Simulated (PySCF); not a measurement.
# U⁴⁶⁺, U⁴⁷⁺: ionisation energy in even-tempered 18s12p9d4f3g

Each state of uranium is computed at each level; their differences give the ionisation energy. How far do the methods differ?

Method: unrestricted determinants in a Gaussian basis, no spin-orbit coupling in the energies. Code: PySCF 2.14.0.

### Step 1. The system

* Element: uranium (Z = 92)
* Basis: an even-tempered Gaussian basis (18 s from 5.6 bohr⁻², ratio 2.5; 12 p from 7.3 bohr⁻², ratio 2.5; 9 d from 7.3 bohr⁻², ratio 2.5; 4 f from 37 bohr⁻², ratio 2.7; 3 g from 55 bohr⁻², ratio 2.7)
* Hamiltonian: the non-relativistic Hamiltonian (point nucleus)
* State 1: U⁴⁶⁺: [Kr] 4d10, closed-shell 1S
* State 2: U⁴⁷⁺: [Kr] 4d9, 2D determinant
* Methods: UHF, LDA, PBE, PBE0, r2SCAN, PW91, TPSS, MP2
* Core shells frozen in the correlated runs: outer shells: [Ar] 3d10 (for U⁴⁶⁺)

Outer shells as boxes (Hund's rule):

U46+ [Kr] 4d10
```
[Kr] core
4d [↑↓][↑↓][↑↓][↑↓][↑↓]
```

U47+ [Kr] 4d9
```
[Kr] core
4d [↑↓][↑↓][↑↓][↑↓][↑ ]
```

The runs were made by one driver on top of PySCF. The scripts below sum up each run's settings (the driver also hands on starting orbitals that pick excited configurations, and frozen orbitals as a list rather than a count), and the logs come from the driver's own runs. The driver starts from symmetry-adapted Hartree-Fock orbitals, holds the occupation by maximum overlap and uses a logarithmic radial grid for functionals, so a plain start would take other cycles.

The integrals over 154 functions and the set-up took 1.1 s of CPU time.

### Step 2. U⁴⁶⁺, method by method

#### UHF

The input, input.py:

```python
from pyscf import gto, scf, dft, mp, cc
mol = gto.M(atom="U 0 0 0", charge=46, spin=0, symmetry="D2h",
            basis=gto.etbs([(0, 18, 5.6, 2.5), (1, 12, 7.3, 2.5), (2, 9, 7.3, 2.5), (3, 4, 37, 2.7), (4, 3, 55, 2.7)]))
mf = scf.UHF(mol)
mf.irrep_nelec = {'Ag': (8, 8), 'B1g': (2, 2), 'B2g': (2, 2), 'B3g': (2, 2), 'B1u': (3, 3), 'B2u': (3, 3), 'B3u': (3, 3)}
mf.kernel()
```

Log:

```text
damping factor = 0
level_shift factor = 0
DIIS = <class 'pyscf.scf.diis.CDIIS'>
diis_start_cycle = 1
diis_space = 10
diis_damp = 0
SCF conv_tol = 1e-09
SCF conv_tol_grad = None
number electrons alpha = 23  beta = 23
cycle= 1 E= -24296.1829129518  delta_E= -4.37e-11  |g|= 1.28e-05  |ddm|= 6.21e-06
converged SCF energy = -24296.1829129518  <S^2> = 3.5527137e-15  2S+1 = 1
```

It used 16 s of CPU time after the integrals (shared host).

Orbital energies by shell (radii are means over both spins):

```csv
shell,electrons,mean orbital energy (eV),spread (eV),rms radius (bohr)
1s,2,-103227.9,0,0.0190
2s,2,-19810.4,0,0.0744
2p,6,-19212.5,0,0.0638
3s,2,-6579.4,0,0.181
3p,6,-6293.2,0,0.173
3d,10,-5769.4,0,0.150
4s,2,-2973.6,0,0.359
4p,6,-2837.9,0,0.358
4d,10,-2593.3,0,0.346
```

⟨S²⟩ = 0.000, ⟨L²⟩ = 0.00.

Spin-orbit constants on these orbitals (cm⁻¹; bare nucleus, screened nucleus, mean field): 4p 785300, 768200, 757200; 4d 171500, 152800, 149800.

A non-relativistic calculation at this Z misses sizeable relativistic shifts. The p, d and f levels are scalar averages; spin-orbit coupling splits them strongly at this Z.

#### LDA

The input, input.py:

```python
from pyscf import gto, scf, dft, mp, cc
mol = gto.M(atom="U 0 0 0", charge=46, spin=0, symmetry="D2h",
            basis=gto.etbs([(0, 18, 5.6, 2.5), (1, 12, 7.3, 2.5), (2, 9, 7.3, 2.5), (3, 4, 37, 2.7), (4, 3, 55, 2.7)]))
mf = dft.UKS(mol, xc="LDA,VWN")
mf.irrep_nelec = {'Ag': (8, 8), 'B1g': (2, 2), 'B2g': (2, 2), 'B3g': (2, 2), 'B1u': (3, 3), 'B2u': (3, 3), 'B3u': (3, 3)}
mf.kernel()
```

Log:

```text
damping factor = 0
level_shift factor = 0
DIIS = <class 'pyscf.scf.diis.CDIIS'>
diis_start_cycle = 1
diis_space = 10
diis_damp = 0
SCF conv_tol = 1e-09
SCF conv_tol_grad = None
number electrons alpha = 23  beta = 23
XC functionals = LDA,VWN
    P. A. M. Dirac.,  Math. Proc. Cambridge Philos. Soc. 26, 376 (1930)
    F. Bloch.,  Z. Phys. 57, 545 (1929)
    S. H. Vosko, L. Wilk, and M. Nusair.,  Can. J. Phys. 58, 1200 (1980)
cycle= 1 E= -24287.0246658053  delta_E= -0.0343  |g|= 0.0682  |ddm|= 0.179
cycle= 2 E= -24287.0246754671  delta_E= -9.66e-06  |g|= 0.0044  |ddm|= 0.00307
cycle= 3 E= -24287.0246755187  delta_E= -5.16e-08  |g|= 7.72e-05  |ddm|= 0.000219
cycle= 4 E= -24287.0246755187  delta_E= 1.09e-11  |g|= 5.7e-06  |ddm|= 1.93e-06
converged SCF energy = -24287.0246755187  <S^2> = -1.0658141e-14  2S+1 = 1
```

CPU time 2.4 s on a shared host, the integrals not counted.

#### PBE

The input, input.py:

```python
from pyscf import gto, scf, dft, mp, cc
mol = gto.M(atom="U 0 0 0", charge=46, spin=0, symmetry="D2h",
            basis=gto.etbs([(0, 18, 5.6, 2.5), (1, 12, 7.3, 2.5), (2, 9, 7.3, 2.5), (3, 4, 37, 2.7), (4, 3, 55, 2.7)]))
mf = dft.UKS(mol, xc="PBE")
mf.irrep_nelec = {'Ag': (8, 8), 'B1g': (2, 2), 'B2g': (2, 2), 'B3g': (2, 2), 'B1u': (3, 3), 'B2u': (3, 3), 'B3u': (3, 3)}
mf.kernel()
```

Log:

```text
damping factor = 0
level_shift factor = 0
DIIS = <class 'pyscf.scf.diis.CDIIS'>
diis_start_cycle = 1
diis_space = 10
diis_damp = 0
SCF conv_tol = 1e-09
SCF conv_tol_grad = None
number electrons alpha = 23  beta = 23
XC functionals = PBE
    J. P. Perdew, K. Burke, and M. Ernzerhof.,  Phys. Rev. Lett. 77, 3865 (1996)
    J. P. Perdew, K. Burke, and M. Ernzerhof.,  Phys. Rev. Lett. 78, 1396 (1997)
    J. P. Perdew, K. Burke, and M. Ernzerhof.,  Phys. Rev. Lett. 77, 3865 (1996)
    J. P. Perdew, K. Burke, and M. Ernzerhof.,  Phys. Rev. Lett. 78, 1396 (1997)
cycle= 1 E= -24297.7837432883  delta_E= -0.0196  |g|= 0.0348  |ddm|= 0.124
cycle= 2 E= -24297.7837593025  delta_E= -1.6e-05  |g|= 0.00734  |ddm|= 0.00565
cycle= 3 E= -24297.7837598789  delta_E= -5.76e-07  |g|= 0.000747  |ddm|= 0.00073
cycle= 4 E= -24297.7837598814  delta_E= -2.5e-09  |g|= 6.03e-06  |ddm|= 2.7e-05
cycle= 5 E= -24297.7837598814  delta_E= 7.28e-12  |g|= 7.75e-08  |ddm|= 5.9e-07
converged SCF energy = -24297.7837598814  <S^2> = -7.1054274e-15  2S+1 = 1
```

It used 4 s of CPU time after the integrals (shared host).

#### PBE0

The input, input.py:

```python
from pyscf import gto, scf, dft, mp, cc
mol = gto.M(atom="U 0 0 0", charge=46, spin=0, symmetry="D2h",
            basis=gto.etbs([(0, 18, 5.6, 2.5), (1, 12, 7.3, 2.5), (2, 9, 7.3, 2.5), (3, 4, 37, 2.7), (4, 3, 55, 2.7)]))
mf = dft.UKS(mol, xc="PBE0")
mf.irrep_nelec = {'Ag': (8, 8), 'B1g': (2, 2), 'B2g': (2, 2), 'B3g': (2, 2), 'B1u': (3, 3), 'B2u': (3, 3), 'B3u': (3, 3)}
mf.kernel()
```

Log:

```text
damping factor = 0
level_shift factor = 0
DIIS = <class 'pyscf.scf.diis.CDIIS'>
diis_start_cycle = 1
diis_space = 10
diis_damp = 0
SCF conv_tol = 1e-09
SCF conv_tol_grad = None
number electrons alpha = 23  beta = 23
XC functionals = PBE0
    C. Adamo and V. Barone.,  J. Chem. Phys. 110, 6158 (1999)
    M. Ernzerhof and G. E. Scuseria.,  J. Chem. Phys. 110, 5029 (1999)
cycle= 1 E= -24298.1108729695  delta_E= -0.0108  |g|= 0.027  |ddm|= 0.0871
cycle= 2 E= -24298.1108816717  delta_E= -8.7e-06  |g|= 0.00501  |ddm|= 0.00519
cycle= 3 E= -24298.1108819145  delta_E= -2.43e-07  |g|= 0.000533  |ddm|= 0.000436
cycle= 4 E= -24298.1108819159  delta_E= -1.46e-09  |g|= 8.48e-06  |ddm|= 2.35e-05
cycle= 5 E= -24298.1108819159  delta_E= 2.18e-11  |g|= 6.31e-08  |ddm|= 1.08e-06
converged SCF energy = -24298.1108819159  <S^2> = -7.1054274e-15  2S+1 = 1
```

It used 8 s of CPU time after the integrals (shared host).

#### r2SCAN

The input, input.py:

```python
from pyscf import gto, scf, dft, mp, cc
mol = gto.M(atom="U 0 0 0", charge=46, spin=0, symmetry="D2h",
            basis=gto.etbs([(0, 18, 5.6, 2.5), (1, 12, 7.3, 2.5), (2, 9, 7.3, 2.5), (3, 4, 37, 2.7), (4, 3, 55, 2.7)]))
mf = dft.UKS(mol, xc="R2SCAN")
mf.irrep_nelec = {'Ag': (8, 8), 'B1g': (2, 2), 'B2g': (2, 2), 'B3g': (2, 2), 'B1u': (3, 3), 'B2u': (3, 3), 'B3u': (3, 3)}
mf.kernel()
```

Log:

```text
damping factor = 0
level_shift factor = 0
DIIS = <class 'pyscf.scf.diis.CDIIS'>
diis_start_cycle = 1
diis_space = 10
diis_damp = 0
SCF conv_tol = 1e-09
SCF conv_tol_grad = None
number electrons alpha = 23  beta = 23
XC functionals = R2SCAN
    J. W. Furness, A. D. Kaplan, J. Ning, J. P. Perdew, and J. Sun.,  J. Phys. Chem. Lett. 11, 8208-8215 (2020)
    J. W. Furness, A. D. Kaplan, J. Ning, J. P. Perdew, and J. Sun.,  J. Phys. Chem. Lett. 11, 9248-9248 (2020)
    J. W. Furness, A. D. Kaplan, J. Ning, J. P. Perdew, and J. Sun.,  J. Phys. Chem. Lett. 11, 8208-8215 (2020)
    J. W. Furness, A. D. Kaplan, J. Ning, J. P. Perdew, and J. Sun.,  J. Phys. Chem. Lett. 11, 9248-9248 (2020)
cycle= 1 E= -24298.4111473039  delta_E= -0.00918  |g|= 0.0217  |ddm|= 0.0866
cycle= 2 E= -24298.4111488549  delta_E= -1.55e-06  |g|= 0.00285  |ddm|= 0.000865
cycle= 3 E= -24298.4111488923  delta_E= -3.74e-08  |g|= 0.000222  |ddm|= 0.000121
cycle= 4 E= -24298.4111488927  delta_E= -3.35e-10  |g|= 7.59e-06  |ddm|= 1.53e-05
converged SCF energy = -24298.4111488927  <S^2> = -3.5527137e-15  2S+1 = 1
```

CPU time 8.5 s on a shared host, the integrals not counted.

#### PW91

The input, input.py:

```python
from pyscf import gto, scf, dft, mp, cc
mol = gto.M(atom="U 0 0 0", charge=46, spin=0, symmetry="D2h",
            basis=gto.etbs([(0, 18, 5.6, 2.5), (1, 12, 7.3, 2.5), (2, 9, 7.3, 2.5), (3, 4, 37, 2.7), (4, 3, 55, 2.7)]))
mf = dft.UKS(mol, xc="PW91,PW91")
mf.irrep_nelec = {'Ag': (8, 8), 'B1g': (2, 2), 'B2g': (2, 2), 'B3g': (2, 2), 'B1u': (3, 3), 'B2u': (3, 3), 'B3u': (3, 3)}
mf.kernel()
```

Log:

```text
damping factor = 0
level_shift factor = 0
DIIS = <class 'pyscf.scf.diis.CDIIS'>
diis_start_cycle = 1
diis_space = 10
diis_damp = 0
SCF conv_tol = 1e-09
SCF conv_tol_grad = None
number electrons alpha = 23  beta = 23
XC functionals = PW91,PW91
    J. P. Perdew. In P. Ziesche and H. Eschrig, editors, Proceedings of the 75. WE-Heraeus-Seminar and 21st Annual International Symposium on Electronic Structure of Solids, 11. Berlin, 1991. Akademie Verlag.
    J. P. Perdew, J. A. Chevary, S. H. Vosko, K. A. Jackson, M. R. Pederson, D. J. Singh, and C. Fiolhais.,  Phys. Rev. B 46, 6671 (1992)
    J. P. Perdew, J. A. Chevary, S. H. Vosko, K. A. Jackson, M. R. Pederson, D. J. Singh, and C. Fiolhais.,  Phys. Rev. B 48, 4978 (1993)
    J. P. Perdew. In P. Ziesche and H. Eschrig, editors, Proceedings of the 75. WE-Heraeus-Seminar and 21st Annual International Symposium on Electronic Structure of Solids, 11. Berlin, 1991. Akademie Verlag.
    J. P. Perdew, J. A. Chevary, S. H. Vosko, K. A. Jackson, M. R. Pederson, D. J. Singh, and C. Fiolhais.,  Phys. Rev. B 46, 6671 (1992)
    J. P. Perdew, J. A. Chevary, S. H. Vosko, K. A. Jackson, M. R. Pederson, D. J. Singh, and C. Fiolhais.,  Phys. Rev. B 48, 4978 (1993)
cycle= 1 E= -24299.4840061952  delta_E= -0.0209  |g|= 0.0405  |ddm|= 0.127
cycle= 2 E= -24299.4840284855  delta_E= -2.23e-05  |g|= 0.0102  |ddm|= 0.00632
cycle= 3 E= -24299.4840294654  delta_E= -9.8e-07  |g|= 0.000406  |ddm|= 0.000857
cycle= 4 E= -24299.4840294658  delta_E= -4.4e-10  |g|= 9.23e-06  |ddm|= 1.86e-05
converged SCF energy = -24299.4840294658  <S^2> = 0  2S+1 = 1
```

CPU time 3.4 s on a shared host, the integrals not counted.

#### TPSS

The input, input.py:

```python
from pyscf import gto, scf, dft, mp, cc
mol = gto.M(atom="U 0 0 0", charge=46, spin=0, symmetry="D2h",
            basis=gto.etbs([(0, 18, 5.6, 2.5), (1, 12, 7.3, 2.5), (2, 9, 7.3, 2.5), (3, 4, 37, 2.7), (4, 3, 55, 2.7)]))
mf = dft.UKS(mol, xc="TPSS")
mf.irrep_nelec = {'Ag': (8, 8), 'B1g': (2, 2), 'B2g': (2, 2), 'B3g': (2, 2), 'B1u': (3, 3), 'B2u': (3, 3), 'B3u': (3, 3)}
mf.kernel()
```

Log:

```text
damping factor = 0
level_shift factor = 0
DIIS = <class 'pyscf.scf.diis.CDIIS'>
diis_start_cycle = 1
diis_space = 10
diis_damp = 0
SCF conv_tol = 1e-09
SCF conv_tol_grad = None
number electrons alpha = 23  beta = 23
XC functionals = TPSS
    J. Tao, J. P. Perdew, V. N. Staroverov, and G. E. Scuseria.,  Phys. Rev. Lett. 91, 146401 (2003)
    J. P. Perdew, J. Tao, V. N. Staroverov, and G. E. Scuseria.,  J. Chem. Phys. 120, 6898 (2004)
    J. Tao, J. P. Perdew, V. N. Staroverov, and G. E. Scuseria.,  Phys. Rev. Lett. 91, 146401 (2003)
    J. P. Perdew, J. Tao, V. N. Staroverov, and G. E. Scuseria.,  J. Chem. Phys. 120, 6898 (2004)
cycle= 1 E= -24297.7981321647  delta_E= -0.0111  |g|= 0.0374  |ddm|= 0.0934
cycle= 2 E= -24297.7981381759  delta_E= -6.01e-06  |g|= 0.00276  |ddm|= 0.00305
cycle= 3 E= -24297.7981382047  delta_E= -2.88e-08  |g|= 3.22e-05  |ddm|= 0.000185
cycle= 4 E= -24297.7981382047  delta_E= 4.73e-11  |g|= 5.52e-06  |ddm|= 2.15e-06
converged SCF energy = -24297.7981382047  <S^2> = 3.5527137e-15  2S+1 = 1
```

CPU time 8.5 s on a shared host, the integrals not counted.

#### MP2 (outer shells)

The input, input.py:

```python
from pyscf import gto, scf, dft, mp, cc
mol = gto.M(atom="U 0 0 0", charge=46, spin=0, symmetry="D2h",
            basis=gto.etbs([(0, 18, 5.6, 2.5), (1, 12, 7.3, 2.5), (2, 9, 7.3, 2.5), (3, 4, 37, 2.7), (4, 3, 55, 2.7)]))
mf = scf.UHF(mol)
mf.irrep_nelec = {'Ag': (8, 8), 'B1g': (2, 2), 'B2g': (2, 2), 'B3g': (2, 2), 'B1u': (3, 3), 'B2u': (3, 3), 'B3u': (3, 3)}
mf.kernel()
mp.UMP2(mf, frozen=14).kernel()
```

This step left no log, only its results.

It used 4.9 s of CPU time after the integrals (shared host).

With 18 electrons correlated, the MP2 correlation energy is -0.36072 hartree (-0.12038 same spin, -0.24034 opposite spin); the SCS form gives -0.32854. Largest pairs of shells: 4d-4d -0.2030, 4p-4d -0.0914, 4s-4d -0.0266, 4p-4p -0.0258, 4s-4p -0.0119.

Radial density 4πr²ρ of U⁴⁶⁺ at UHF:

| r (bohr) | density |
| --- | --- |
| 0.000224 | 0.341 |
| 0.000378 | 0.939 |
| 0.000635 | 2.53 |
| 0.00107 | 6.62 |
| 0.00180 | 16.4 |
| 0.00302 | 37.0 |
| 0.00508 | 71.9 |
| 0.00855 | 109 |
| 0.0144 | 118 |
| 0.0242 | 113 |
| 0.0407 | 161 |
| 0.0684 | 156 |
| 0.115 | 159 |
| 0.194 | 84.9 |
| 0.326 | 79.6 |
| 0.548 | 9.31 |
| 0.921 | 0.0256 |

(Continued in part 2 of 2.)
